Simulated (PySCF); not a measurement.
# FeI4 (-2): ligand-field states, spin distribution

What do calculations give for the ligand-field states, spin distribution of FeI4 (-2)?

Programs: PySCF 2.14.0, with routines of our own; each step states its level. All values are computed. Atoms count from 0.

## 1. The starting structure

5 atoms, charge -2, states of the metal's open shell are computed; geometry from: model start, shaken.

## 2. Relaxing the molecule at PBE0-D3(BJ)/def2-SVP

Job settings and geometry (Å):

```
{"job": {"xc": "PBE0", "basis": "def2-SVP", "d3": "d3bj", "grid": 1, "maxiter": 45, "solvent": "water", "kind": "geom"}, "charge": -2, "metal": "Fe", "open_shell": "d6"}
Fe     0.000020     0.004480    -0.004110
I      1.557030     1.563570     1.555520
I     -1.569490    -1.550290     1.563010
I     -1.579700     1.577740    -1.565040
I      1.571970    -1.584350    -1.570830
```

On the command line:

```sh
> OMP_NUM_THREADS=1 python lf_run.py task.json out
```

This one command runs all jobs of the session in turn.

The program printed:

```text
step   0  E = -2454.74277559  max force = 0.002830
step   1  E = -2454.74321193  max force = 0.000489
step   2  E = -2454.74325157  max force = 0.000284
step   3  E = -2454.74336518  max force = 0.000547
step   4  E = -2454.74341666  max force = 0.000313
step   5  E = -2454.74343033  max force = 0.000064
optimisation converged
```

It took 2.4 min on 1 thread of AMD EPYC 9R45, shared host; peak memory 1 GiB.

Step by step:

| step | energy from step 0 (eV) | largest force component (eV/Å) |
| --- | --- | --- |
| 0 | 0.0000 | 0.1455 |
| 1 | -0.0119 | 0.0251 |
| 2 | -0.0130 | 0.0146 |
| 3 | -0.0160 | 0.0281 |
| 4 | -0.0174 | 0.0161 |
| 5 | -0.0178 | 0.0033 |

Close pairs (by a distance rule), those that changed most:

| bond | before (Å) | after (Å) | change (Å) |
| --- | --- | --- | --- |
| Fe0–I4 | 2.729 | 2.687 | -0.042 |
| Fe0–I3 | 2.722 | 2.687 | -0.035 |
| Fe0–I2 | 2.709 | 2.687 | -0.022 |
| Fe0–I1 | 2.700 | 2.688 | -0.012 |

The next job starts from the end point, and lists it.

| at the end point | value |
| --- | --- |
| point group (found at 0.08 Å tolerance) | D2d |
| rotational constants (GHz, main isotopes) | 0.211, 0.211, 0.199 |
| ⟨S²⟩ | 6.007 |

## 3. Ligand-field states: state-averaged CASSCF in water

Job settings and geometry (Å):

```
{"job": {"kind": "lf", "basis": {"metal": "x2c-TZVPall", "ligand": "x2c-SVPall"}, "nevpt": true, "solvent": "water"}, "charge": -2, "metal": "Fe", "open_shell": "d6"}
Fe     0.000000     0.000000     0.000000
I      1.487689     1.582440     1.582440
I      1.487689    -1.582440    -1.582440
I     -1.487689    -1.582440     1.582440
I     -1.487689     1.582440    -1.582440
```

With the program's defaults for keys left out, this is: state-averaged CASSCF of the metal d shell, SC-NEVPT2 on the averaged canonical orbitals, state-interaction spin-orbit coupling.

The program printed:

```text
basis functions 192, electrons 240, active (6e, 5o)
stage 1: DIIS on the effective Fock matrix, level shift 0.30
cycle   1  E = -29711.4672766712  dE = -2.971e+04  max|g| = 3.541e+00
cycle   2  E = -29716.0218162060  dE = -4.555e+00  max|g| = 2.192e+00
cycle   3  E = -29711.5842806649  dE =  4.438e+00  max|g| = 3.570e+00
cycle   4  E = -29718.7791149188  dE = -7.195e+00  max|g| = 1.025e+00
cycle   5  E = -29719.9535147143  dE = -1.174e+00  max|g| = 2.113e-01
cycle   6  E = -29720.0058163531  dE = -5.230e-02  max|g| = 1.240e-01
cycle   7  E = -29720.0448705786  dE = -3.905e-02  max|g| = 4.714e-02
cycle   8  E = -29720.0340385854  dE =  1.083e-02  max|g| = 1.199e-01
cycle   9  E = -29719.9901598564  dE =  4.388e-02  max|g| = 2.145e-01
cycle  10  E = -29719.9667232401  dE =  2.344e-02  max|g| = 2.355e-01
cycle  11  E = -29719.9203412130  dE =  4.638e-02  max|g| = 2.597e-01
cycle  12  E = -29719.7987716536  dE =  1.216e-01  max|g| = 3.234e-01
cycle  13  E = -29719.1986228292  dE =  6.001e-01  max|g| = 6.370e-01
cycle  14  E = -29718.3777943557  dE =  8.208e-01  max|g| = 1.054e+00
cycle  15  E = -29717.6616789209  dE =  7.161e-01  max|g| = 1.397e+00
stage 2: quasi-Newton rotations from the point of smallest gradient
cycle  17  E = -29720.0526241561  dE = -7.754e-03  max|g| = 2.785e-02
cycle  18  E = -29720.0529627895  dE = -3.386e-04  max|g| = 1.002e-02
cycle  19  E = -29720.0530256475  dE = -6.286e-05  max|g| = 2.390e-03
cycle  20  E = -29720.0530345930  dE = -8.945e-06  max|g| = 3.802e-04
cycle  21  E = -29720.0530351102  dE = -5.172e-07  max|g| = 1.430e-04
cycle  22  E = -29720.0530351763  dE = -6.615e-08  max|g| = 4.622e-05
cycle  23  E = -29720.0530351803  dE = -3.998e-09  max|g| = 7.533e-06
converged average energy = -29720.0530351803

 mult deg   label        CASSCF/cm-1   NEVPT2/cm-1
   5   1   5A1                 0.0           0.0
   5   1   5B1               118.2         123.0
   5   2   5E               1515.8        2396.3
   5   1   5B2              1873.0        2914.1
   3   1   3A2             20283.9       18445.9
   3   2   3E              20459.2       18830.7
   3   1   3B1             21133.8       20203.5
   3   1   3A1             21145.4       20216.7
   3   2   3E              21845.3       20811.4
   3   1   3A2             22243.3       20940.6
   3   1   3B2             22057.8       21314.0
   3   2   3E              22268.8       21322.4
   3   2   3E              23913.8       21750.3
   3   1   3B1             24355.7       21878.8
   3   1   3A2             24043.0       22183.4
   3   2   3E              24885.6       23000.5
   3   1   3B2             25076.7       23365.3
   3   1   3A1             26431.4       24220.5
   3   1   3A2             26327.8       25081.6
   3   1   3B1             27058.8       25283.0
   3   2   3E              26477.9       25359.9
   3   2   3E              27187.9       25440.6
   3   1   3A1             27277.9       25597.3
   3   1   3A2             27413.8       25770.1
   3   2   3E              28574.8       27527.6
   3   1   3B2             28587.1       27566.6
   1   1   1B2             30725.9       28494.5
   1   1   1B1             30631.5       28544.9
   1   2   1E              30919.5       28877.7
   1   1   1A1             30835.4       28888.9
   1   2   1E              32105.6       30150.8
   1   1   1B2             32203.9       30213.9
   1   1   1B1             31626.6       30248.9
   1   1   1A1             32377.4       30757.6
   3   1   3B1             34539.2       30881.9
   1   1   1A2             32517.5       31179.8
   3   1   3A1             34729.5       31183.6
   1   2   1E              32603.7       31225.2
   1   2   1E              33310.8       32145.7
   3   2   3E              35495.4       32250.9
   3   1   3B2             35556.3       32347.7
   1   1   1A1             34267.6       32540.6
   1   1   1B2             33594.8       32735.6
   1   1   1B1             34561.6       33012.6
   1   1   1B1             40813.6       34511.8
   1   1   1A2             35482.4       34714.7
   1   1   1A1             41185.9       35057.9
   1   2   1E              35699.4       35127.8
   1   1   1A1             36258.6       35375.8
   1   1   1A1             40152.1       37793.1
   1   2   1E              43180.4       37937.3
   1   1   1B2             43300.7       38165.2
   1   2   1E              48643.3       43210.8
   1   1   1A2             48942.4       43640.7
   1   1   1B2             49010.0       43759.2
   1   2   1E              49130.8       43937.0
   1   1   1B1             49211.3       44112.8
   3   2   3E              57085.2       49386.4
   3   1   3A2             57198.4       49450.0
   3   1   3B1             57707.4       50678.6

spin-orbit levels / cm-1
      0.00  x1  5A1 0.95
     12.61  x2  5A1 0.96
     46.10  x1  5A1 0.94 5B1 0.04
     51.98  x1  5A1 0.99
    134.79  x1  5B1 0.98
    138.68  x1  5B1 0.95
    167.12  x2  5B1 0.97
    180.28  x1  5B1 0.94 5A1 0.05
   2322.39  x2  5E 0.97
   2373.38  x1  5E 0.92 5B2 0.07
   2442.76  x1  5E 0.98
   2480.12  x1  5E 0.94 5B2 0.04
   2480.21  x1  5E 0.94 5B2 0.04
   2522.64  x1  5E 0.95 5B2 0.05
   2572.78  x1  5E 0.92 5B2 0.05
   2629.99  x2  5E 0.99
   3033.65  x1  5B2 0.93 5E 0.07
   3039.22  x2  5B2 0.93 5E 0.07
   3052.13  x1  5B2 0.94 5E 0.04
   3054.10  x1  5B2 0.93 5E 0.05
  18448.17  x1  3A2 0.87 3E 0.13
  18472.29  x2  3A2 0.95 3E 0.04
  18809.86  x1  3E 0.99
  18860.33  x1  3E 0.87 3A2 0.12
  18891.09  x1  3E 0.95 3A2 0.04
  18891.10  x1  3E 0.95 3A2 0.04
  18932.83  x1  3E 0.98
  18968.54  x1  3E 0.99
  20251.10  x1  3B1 0.97
  20253.80  x2  3B1 0.98
```

Run time: 28 s. Hardware: 1 thread of AMD EPYC 9R45, shared host; peak memory 0.92 GiB.

Key values:

| quantity | value |
| --- | --- |
| spin-orbit constant ζ | 359 cm⁻¹ |

Powder susceptibility:

| T (K) | χT (cm³ K/mol) | μ(eff) |
| --- | --- | --- |
| 2 | 0.813 | 2.55 |
| 5 | 1.915 | 3.91 |
| 10 | 2.802 | 4.73 |
| 20 | 3.260 | 5.11 |
| 30 | 3.402 | 5.22 |
| 50 | 3.498 | 5.29 |
| 75 | 3.531 | 5.31 |
| 100 | 3.542 | 5.32 |
| 150 | 3.552 | 5.33 |
| 200 | 3.561 | 5.34 |
| 250 | 3.572 | 5.34 |
| 300 | 3.586 | 5.36 |

The fields below are evaluated on a grid from the run's orbitals.

The spin density lies nearest to Fe0 97 %.

## 4. Spin distribution: unrestricted DFT, spin states

Job settings and geometry (Å):

```
{"job": {"kind": "spin", "xc": "BP86"}, "charge": -2, "metal": "Fe", "open_shell": "d6"}
Fe     0.000000     0.000000     0.000000
I      1.487689     1.582440     1.582440
I      1.487689    -1.582440    -1.582440
I     -1.487689    -1.582440     1.582440
I     -1.487689     1.582440    -1.582440
```

Method: unrestricted DFT energies of the spin multiplicities at one geometry, beside CASSCF and NEVPT2 of the metal shell.

The program printed:

```text
multiplicity 5
final grid: 69432 points
cycle   1  E = -29736.6099904249  dE =  8.562e-02  |g| = 6.759e-01  |ddm| = 1.627e+00
cycle   2  E = -29727.5597497881  dE =  9.050e+00  |g| = 4.271e+00  |ddm| = 1.075e+01
cycle   3  E = -29736.7152029548  dE = -9.155e+00  |g| = 3.824e-01  |ddm| = 1.071e+01
cycle   4  E = -29736.7746404425  dE = -5.944e-02  |g| = 6.647e-02  |ddm| = 3.783e-01
cycle   5  E = -29736.7719014007  dE =  2.739e-03  |g| = 8.498e-02  |ddm| = 1.693e-01
cycle   6  E = -29736.7761428634  dE = -4.241e-03  |g| = 2.104e-02  |ddm| = 1.135e-01
cycle   7  E = -29736.7762044941  dE = -6.163e-05  |g| = 1.326e-02  |ddm| = 8.716e-03
cycle   8  E = -29736.7762724910  dE = -6.800e-05  |g| = 1.138e-03  |ddm| = 1.176e-02
cycle   9  E = -29736.7762733467  dE = -8.557e-07  |g| = 6.797e-04  |ddm| = 4.391e-03
converged SCF energy = -29736.7762733467
multiplicity 3
final grid: 69432 points
cycle   1  E = -29736.0800053558  dE =  5.351e-01  |g| = 1.416e+00  |ddm| = 1.749e+00
cycle   2  E = -29721.4292940856  dE =  1.465e+01  |g| = 4.397e+00  |ddm| = 1.273e+01
cycle   3  E = -29735.9420997698  dE = -1.451e+01  |g| = 1.744e+00  |ddm| = 1.273e+01
cycle   4  E = -29736.4771608725  dE = -5.351e-01  |g| = 6.249e-01  |ddm| = 1.465e+00
cycle   5  E = -29736.6555625635  dE = -1.784e-01  |g| = 4.462e-01  |ddm| = 1.183e+00
cycle   6  E = -29736.7283746294  dE = -7.281e-02  |g| = 1.317e-01  |ddm| = 1.188e+00
cycle   7  E = -29736.7275592415  dE =  8.154e-04  |g| = 1.408e-01  |ddm| = 2.885e-01
cycle   8  E = -29736.7215951382  dE =  5.964e-03  |g| = 1.675e-01  |ddm| = 7.964e-01
cycle   9  E = -29736.7295277385  dE = -7.933e-03  |g| = 1.147e-01  |ddm| = 8.844e-01
cycle  10  E = -29736.7344342662  dE = -4.907e-03  |g| = 5.568e-02  |ddm| = 1.567e-01
[... 3 cycles left out ...]
cycle  14  E = -29736.7387300861  dE = -1.309e-03  |g| = 2.786e-02  |ddm| = 8.233e-02
cycle  15  E = -29736.7404896546  dE = -1.760e-03  |g| = 3.332e-02  |ddm| = 1.626e-01
cycle  16  E = -29736.7405873984  dE = -9.774e-05  |g| = 2.117e-02  |ddm| = 2.421e-02
cycle  17  E = -29736.7407731299  dE = -1.857e-04  |g| = 2.792e-02  |ddm| = 8.640e-02
cycle  18  E = -29736.7416236539  dE = -8.505e-04  |g| = 9.797e-03  |ddm| = 1.100e-01
cycle  19  E = -29736.7417008893  dE = -7.724e-05  |g| = 2.851e-03  |ddm| = 3.661e-02
cycle  20  E = -29736.7416967653  dE =  4.124e-06  |g| = 5.027e-03  |ddm| = 1.432e-02
cycle  21  E = -29736.7417136246  dE = -1.686e-05  |g| = 1.312e-03  |ddm| = 8.637e-03
cycle  22  E = -29736.7417152795  dE = -1.655e-06  |g| = 4.864e-04  |ddm| = 5.635e-03
cycle  23  E = -29736.7417154010  dE = -1.216e-07  |g| = 2.397e-04  |ddm| = 6.682e-04
converged SCF energy = -29736.7417154010
```

Wall time 28 s (1 thread of AMD EPYC 9R45, shared host); peak memory 0.91 GiB.

Warnings kept with the result: spin contamination in a lower multiplicity.

## 5. Spin distribution: unrestricted DFT, spin states

Settings changed since step 4:

```diff
@@ -1,2 +1,2 @@
-{"job": {"kind": "spin", "xc": "BP86"}, "charge": -2, "metal": "Fe", "open_shell": "d6"}
+{"job": {"kind": "spin", "xc": "TPSSh"}, "charge": -2, "metal": "Fe", "open_shell": "d6"}
 Fe     0.000000     0.000000     0.000000
```

With the program's defaults for keys left out, this is: unrestricted DFT energies of the spin multiplicities at one geometry, beside CASSCF and NEVPT2 of the metal shell.

The program printed:

```text
multiplicity 5
final grid: 69432 points
cycle   1  E = -29730.5225277862  dE = -3.880e-02  |g| = 1.631e-01  |ddm| = 8.151e-01
cycle   2  E = -29730.4343443652  dE =  8.818e-02  |g| = 5.586e-01  |ddm| = 5.356e-01
cycle   3  E = -29730.5327210778  dE = -9.838e-02  |g| = 5.786e-02  |ddm| = 3.132e-01
cycle   4  E = -29730.5346754126  dE = -1.954e-03  |g| = 1.200e-02  |ddm| = 8.471e-02
cycle   5  E = -29730.5347623205  dE = -8.691e-05  |g| = 2.621e-03  |ddm| = 1.497e-02
cycle   6  E = -29730.5347648606  dE = -2.540e-06  |g| = 2.729e-04  |ddm| = 2.529e-03
cycle   7  E = -29730.5347649019  dE = -4.133e-08  |g| = 8.878e-05  |ddm| = 6.120e-04
converged SCF energy = -29730.5347649019
multiplicity 3
final grid: 69432 points
cycle   1  E = -29730.3957177255  dE =  9.234e-03  |g| = 4.793e-01  |ddm| = 1.048e+00
cycle   2  E = -29727.3826881731  dE =  3.013e+00  |g| = 3.028e+00  |ddm| = 6.762e+00
cycle   3  E = -29730.4318720268  dE = -3.049e+00  |g| = 3.591e-01  |ddm| = 6.691e+00
cycle   4  E = -29730.4800133448  dE = -4.814e-02  |g| = 3.783e-02  |ddm| = 2.747e-01
cycle   5  E = -29730.4804262928  dE = -4.129e-04  |g| = 1.423e-02  |ddm| = 4.609e-02
cycle   6  E = -29730.4805397999  dE = -1.135e-04  |g| = 1.332e-02  |ddm| = 3.157e-02
cycle   7  E = -29730.4806182410  dE = -7.844e-05  |g| = 2.611e-03  |ddm| = 1.475e-02
cycle   8  E = -29730.4806252592  dE = -7.018e-06  |g| = 2.219e-04  |ddm| = 1.022e-02
cycle   9  E = -29730.4806253103  dE = -5.106e-08  |g| = 5.489e-05  |ddm| = 7.327e-04
converged SCF energy = -29730.4806253103
```

It took 41 s on 1 thread of AMD EPYC 9R45, shared host; peak memory 1 GiB.

## 6. Spin distribution: unrestricted DFT, spin states

Job settings and geometry (Å):

```
{"job": {"kind": "spin", "xc": "B3LYP"}, "charge": -2, "metal": "Fe", "open_shell": "d6"}
Fe     0.000000     0.000000     0.000000
I      1.487689     1.582440     1.582440
I      1.487689    -1.582440    -1.582440
I     -1.487689    -1.582440     1.582440
I     -1.487689     1.582440    -1.582440
```

With the program's defaults for keys left out, this is: unrestricted DFT energies of the spin multiplicities at one geometry, beside CASSCF and NEVPT2 of the metal shell.

The program printed:

```text
multiplicity 5
final grid: 69432 points
cycle   1  E = -29730.2780175107  dE = -4.405e-02  |g| = 1.375e-01  |ddm| = 9.458e-01
cycle   2  E = -29730.2403753282  dE =  3.764e-02  |g| = 3.871e-01  |ddm| = 3.925e-01
cycle   3  E = -29730.2858833707  dE = -4.551e-02  |g| = 2.519e-02  |ddm| = 2.234e-01
cycle   4  E = -29730.2863097569  dE = -4.264e-04  |g| = 9.071e-03  |ddm| = 4.858e-02
cycle   5  E = -29730.2863577369  dE = -4.798e-05  |g| = 1.646e-03  |ddm| = 1.264e-02
cycle   6  E = -29730.2863588393  dE = -1.102e-06  |g| = 8.464e-04  |ddm| = 3.355e-03
cycle   7  E = -29730.2863591623  dE = -3.230e-07  |g| = 8.673e-05  |ddm| = 1.146e-03
converged SCF energy = -29730.2863591623
multiplicity 3
final grid: 69432 points
cycle   1  E = -29730.1901657097  dE = -3.656e-02  |g| = 3.105e-01  |ddm| = 1.070e+00
cycle   2  E = -29729.8281000632  dE =  3.621e-01  |g| = 1.160e+00  |ddm| = 9.237e-01
cycle   3  E = -29730.2211705903  dE = -3.931e-01  |g| = 1.066e-01  |ddm| = 5.983e-01
cycle   4  E = -29730.2262635612  dE = -5.093e-03  |g| = 3.929e-02  |ddm| = 1.423e-01
cycle   5  E = -29730.2269774570  dE = -7.139e-04  |g| = 1.118e-02  |ddm| = 3.659e-02
cycle   6  E = -29730.2270576163  dE = -8.016e-05  |g| = 3.690e-03  |ddm| = 1.837e-02
cycle   7  E = -29730.2270850974  dE = -2.748e-05  |g| = 1.141e-03  |ddm| = 2.095e-02
cycle   8  E = -29730.2270860941  dE = -9.968e-07  |g| = 7.675e-05  |ddm| = 3.575e-03
converged SCF energy = -29730.2270860941
```

It took 33 s on 1 thread of AMD EPYC 9R45, shared host; peak memory 1 GiB.

## 7. Spin distribution: unrestricted DFT, spin states

Job settings and geometry (Å):

```
{"job": {"kind": "spin", "xc": "PBE0"}, "charge": -2, "metal": "Fe", "open_shell": "d6"}
Fe     0.000000     0.000000     0.000000
I      1.487689     1.582440     1.582440
I      1.487689    -1.582440    -1.582440
I     -1.487689    -1.582440     1.582440
I     -1.487689     1.582440    -1.582440
```

Method: unrestricted DFT energies of the spin multiplicities at one geometry, beside CASSCF and NEVPT2 of the metal shell.

The program printed:

```text
multiplicity 5
final grid: 69432 points
cycle   1  E = -29727.4843215857  dE = -3.767e-02  |g| = 8.721e-02  |ddm| = 7.612e-01
cycle   2  E = -29727.4740293468  dE =  1.029e-02  |g| = 2.126e-01  |ddm| = 2.526e-01
cycle   3  E = -29727.4881845134  dE = -1.416e-02  |g| = 1.401e-02  |ddm| = 1.276e-01
cycle   4  E = -29727.4883395604  dE = -1.550e-04  |g| = 7.135e-03  |ddm| = 3.221e-02
cycle   5  E = -29727.4883746986  dE = -3.514e-05  |g| = 1.129e-03  |ddm| = 1.193e-02
cycle   6  E = -29727.4883753120  dE = -6.133e-07  |g| = 4.625e-04  |ddm| = 2.326e-03
converged SCF energy = -29727.4883753120
multiplicity 3
final grid: 69432 points
cycle   1  E = -29727.4012192596  dE = -4.468e-02  |g| = 1.930e-01  |ddm| = 8.605e-01
cycle   2  E = -29727.2958038791  dE =  1.054e-01  |g| = 6.320e-01  |ddm| = 5.623e-01
cycle   3  E = -29727.4163289176  dE = -1.205e-01  |g| = 4.254e-02  |ddm| = 3.457e-01
cycle   4  E = -29727.4175021548  dE = -1.173e-03  |g| = 2.765e-02  |ddm| = 8.011e-02
cycle   5  E = -29727.4179276301  dE = -4.255e-04  |g| = 9.522e-03  |ddm| = 3.676e-02
cycle   6  E = -29727.4180182030  dE = -9.057e-05  |g| = 3.415e-03  |ddm| = 2.221e-02
cycle   7  E = -29727.4180542815  dE = -3.608e-05  |g| = 7.466e-04  |ddm| = 2.621e-02
cycle   8  E = -29727.4180547306  dE = -4.491e-07  |g| = 7.172e-05  |ddm| = 2.231e-03
converged SCF energy = -29727.4180547306
```

It took 30 s on 1 thread of AMD EPYC 9R45, shared host; peak memory 1 GiB.

[end of part 1 of 2]
